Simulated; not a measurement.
# Si48C47: the cost of one run

All numbers are computed with an electronic-structure code (PAW, plane waves).

### 1 The system as built

95 atoms (48 Si, 47 C); a = 9.234 Å, b = 10.663 Å, c = 10.076 Å, α = 90.00°, β = 90.00°, γ = 90.00°. All atoms were shaken off their sites by about 0.02 Å along each axis. Defect site 1: (0.500, 0.417, 0.438).

Plan of the steps: (2) PBEsol relaxation at the single k point (¼, ¼, ¼), on 1 × NVIDIA H100 80GB HBM3 with 4 threads of AMD EPYC 7R13; (3) HSE06 single point at the single k point (¼, ¼, ¼), on 1 × NVIDIA H100 80GB HBM3 with 4 threads of AMD EPYC 7R13; (4) PBEsol band at the single k point (¼, ¼, ¼), on 1 × NVIDIA H100 80GB HBM3 with 4 threads of AMD EPYC 7R13; (5) HSE06 single point at the single k point (¼, ¼, ¼), on 1 × NVIDIA H100 80GB HBM3 with 4 threads of AMD EPYC 7R13.

### 2 PBEsol relaxation in the fixed cell

in.yaml

```yaml
crystal:
  lattice:
    - [9.234204, 0.000000, 0.000000]
    - [0.000000, 10.662740, 0.000000]
    - [0.000000, 0.000000, 10.075947]
  atoms:
    - { symbol: Si, position: [0.996042, 0.001281, 0.498549] }
    - { symbol: Si, position: [0.333137, 0.998232, 0.497056] }
    - { symbol: Si, position: [0.168004, 0.250423, 0.499870] }
    - { symbol: Si, position: [0.000228, 0.498715, 0.500729] }
    - { symbol: Si, position: [0.667271, 0.998813, 0.496749] }
    - { symbol: Si, position: [0.502910, 0.251027, 0.498147] }
    - { symbol: Si, position: [0.339424, 0.498971, 0.502361] }
    - { symbol: Si, position: [0.166920, 0.749750, 0.497032] }
    - { symbol: Si, position: [0.832597, 0.254488, 0.500476] }
    - { symbol: Si, position: [0.669141, 0.499751, 0.499224] }
    - { symbol: Si, position: [0.499569, 0.747956, 0.502675] }
    - { symbol: Si, position: [0.834784, 0.749454, 0.500891] }
    - { symbol: Si, position: [0.999379, 0.169322, 0.249990] }
    - { symbol: Si, position: [0.332197, 0.167504, 0.250802] }
    - { symbol: Si, position: [0.167725, 0.415252, 0.246564] }
    - { symbol: Si, position: [0.000936, 0.668252, 0.251978] }
    - { symbol: Si, position: [0.665479, 0.169796, 0.248716] }
    - { symbol: Si, position: [0.498826, 0.413616, 0.247406] }
    - { symbol: Si, position: [0.330235, 0.667998, 0.253858] }
    - { symbol: Si, position: [0.164952, 0.916787, 0.249354] }
    - { symbol: Si, position: [0.834232, 0.415726, 0.252347] }
    - { symbol: Si, position: [0.666369, 0.666199, 0.245925] }
    - { symbol: Si, position: [0.500605, 0.916927, 0.250531] }
    - { symbol: Si, position: [0.831255, 0.915856, 0.248966] }
    - { symbol: Si, position: [0.167793, 0.085008, 0.750369] }
    - { symbol: Si, position: [0.000986, 0.333341, 0.747651] }
    - { symbol: Si, position: [0.500834, 0.082307, 0.747531] }
    - { symbol: Si, position: [0.336309, 0.333734, 0.751473] }
    - { symbol: Si, position: [0.168081, 0.584398, 0.745907] }
    - { symbol: Si, position: [0.000484, 0.834169, 0.749631] }
    - { symbol: Si, position: [0.831869, 0.082483, 0.751349] }
    - { symbol: Si, position: [0.663531, 0.333950, 0.747593] }
    - { symbol: Si, position: [0.503974, 0.583689, 0.750593] }
    - { symbol: Si, position: [0.333802, 0.832944, 0.752304] }
    - { symbol: Si, position: [0.834704, 0.585216, 0.751176] }
    - { symbol: Si, position: [0.664479, 0.834726, 0.751968] }
    - { symbol: Si, position: [0.999804, 0.000880, 0.996038] }
    - { symbol: Si, position: [0.339104, 0.996387, 0.001526] }
    - { symbol: Si, position: [0.165668, 0.249877, 0.001119] }
    - { symbol: Si, position: [0.999571, 0.496759, 0.999307] }
    - { symbol: Si, position: [0.667260, 0.999520, 0.997597] }
    - { symbol: Si, position: [0.501426, 0.249832, 0.002237] }
    - { symbol: Si, position: [0.335155, 0.495411, 0.994276] }
    - { symbol: Si, position: [0.168205, 0.749707, 0.999325] }
    - { symbol: Si, position: [0.833978, 0.245440, 0.003174] }
    - { symbol: Si, position: [0.667155, 0.499154, 0.002816] }
    - { symbol: Si, position: [0.499400, 0.748485, 0.999146] }
    - { symbol: Si, position: [0.828768, 0.747942, 0.997918] }
    - { symbol: C, position: [0.000611, 0.001671, 0.188999] }
    - { symbol: C, position: [0.334687, 0.999099, 0.189243] }
    - { symbol: C, position: [0.167648, 0.251224, 0.186472] }
    - { symbol: C, position: [0.000478, 0.502718, 0.186669] }
    - { symbol: C, position: [0.665813, 0.999722, 0.185017] }
    - { symbol: C, position: [0.499200, 0.251422, 0.186289] }
    - { symbol: C, position: [0.331406, 0.498266, 0.186829] }
    - { symbol: C, position: [0.167225, 0.749642, 0.187411] }
    - { symbol: C, position: [0.833866, 0.250864, 0.184130] }
    - { symbol: C, position: [0.669222, 0.496709, 0.184981] }
    - { symbol: C, position: [0.501673, 0.750663, 0.188268] }
    - { symbol: C, position: [0.831189, 0.751815, 0.187026] }
    - { symbol: C, position: [0.999845, 0.001549, 0.688654] }
    - { symbol: C, position: [0.330028, 0.001870, 0.686851] }
    - { symbol: C, position: [0.168131, 0.252515, 0.688540] }
    - { symbol: C, position: [0.998436, 0.499168, 0.689779] }
    - { symbol: C, position: [0.666918, 0.000082, 0.687523] }
    - { symbol: C, position: [0.500263, 0.250591, 0.687595] }
    - { symbol: C, position: [0.335931, 0.503060, 0.689089] }
    - { symbol: C, position: [0.168506, 0.747366, 0.685004] }
    - { symbol: C, position: [0.835155, 0.249612, 0.687261] }
    - { symbol: C, position: [0.667187, 0.497932, 0.687465] }
    - { symbol: C, position: [0.500721, 0.749418, 0.685233] }
    - { symbol: C, position: [0.836695, 0.754573, 0.686470] }
    - { symbol: C, position: [0.998951, 0.166685, 0.435839] }
    - { symbol: C, position: [0.334025, 0.167784, 0.436983] }
    - { symbol: C, position: [0.166917, 0.416548, 0.437791] }
    - { symbol: C, position: [0.996011, 0.671854, 0.440624] }
    - { symbol: C, position: [0.665041, 0.169794, 0.437098] }
    - { symbol: C, position: [0.329830, 0.665517, 0.435103] }
    - { symbol: C, position: [0.167490, 0.919512, 0.435377] }
    - { symbol: C, position: [0.833180, 0.417319, 0.437870] }
    - { symbol: C, position: [0.665522, 0.666712, 0.438014] }
    - { symbol: C, position: [0.499049, 0.918580, 0.436756] }
    - { symbol: C, position: [0.833852, 0.916720, 0.439561] }
    - { symbol: C, position: [0.165155, 0.085943, 0.940901] }
    - { symbol: C, position: [0.999383, 0.332317, 0.939449] }
    - { symbol: C, position: [0.499022, 0.086591, 0.938045] }
    - { symbol: C, position: [0.334662, 0.333965, 0.941111] }
    - { symbol: C, position: [0.165967, 0.581602, 0.935389] }
    - { symbol: C, position: [0.001301, 0.834852, 0.939325] }
    - { symbol: C, position: [0.833872, 0.085644, 0.937664] }
    - { symbol: C, position: [0.665755, 0.332715, 0.938574] }
    - { symbol: C, position: [0.501778, 0.582666, 0.935051] }
    - { symbol: C, position: [0.332550, 0.834656, 0.939844] }
    - { symbol: C, position: [0.834451, 0.585580, 0.936664] }
    - { symbol: C, position: [0.671160, 0.834819, 0.932394] }
  symmetry: { detect: false }
kpoints:
  mp_grid: { grid: [1, 1, 1], shift: [0.25, 0.25, 0.25] }
hamiltonian:
  xc: pbesol
total_charge: 2
scf:
  occupations: { method: fermi_dirac, width: 0.01 }
relax:
  f_tol: 0.03
  max_steps: 80
  escape_saddle: false
  adjacent_minimum: "off"
output:
  forces: true
  eigenvalues: true
  populations: true
  charged_corrections: { epsilon: 9.7 }
```

Launch:

```sh
$ dft run in.yaml --threads 4 --pin off --max-ram 42750MiB --runs-dir r --events-out ev --progress --plain --backend cuda --devices 0, --max-vram 37GiB
```

Q: Estimate wall time and peak memory on 1 × NVIDIA H100 80GB HBM3 with 4 threads of AMD EPYC 7R13, shared host.

About 9.1 s, with a peak of 1.5 GiB on the host.
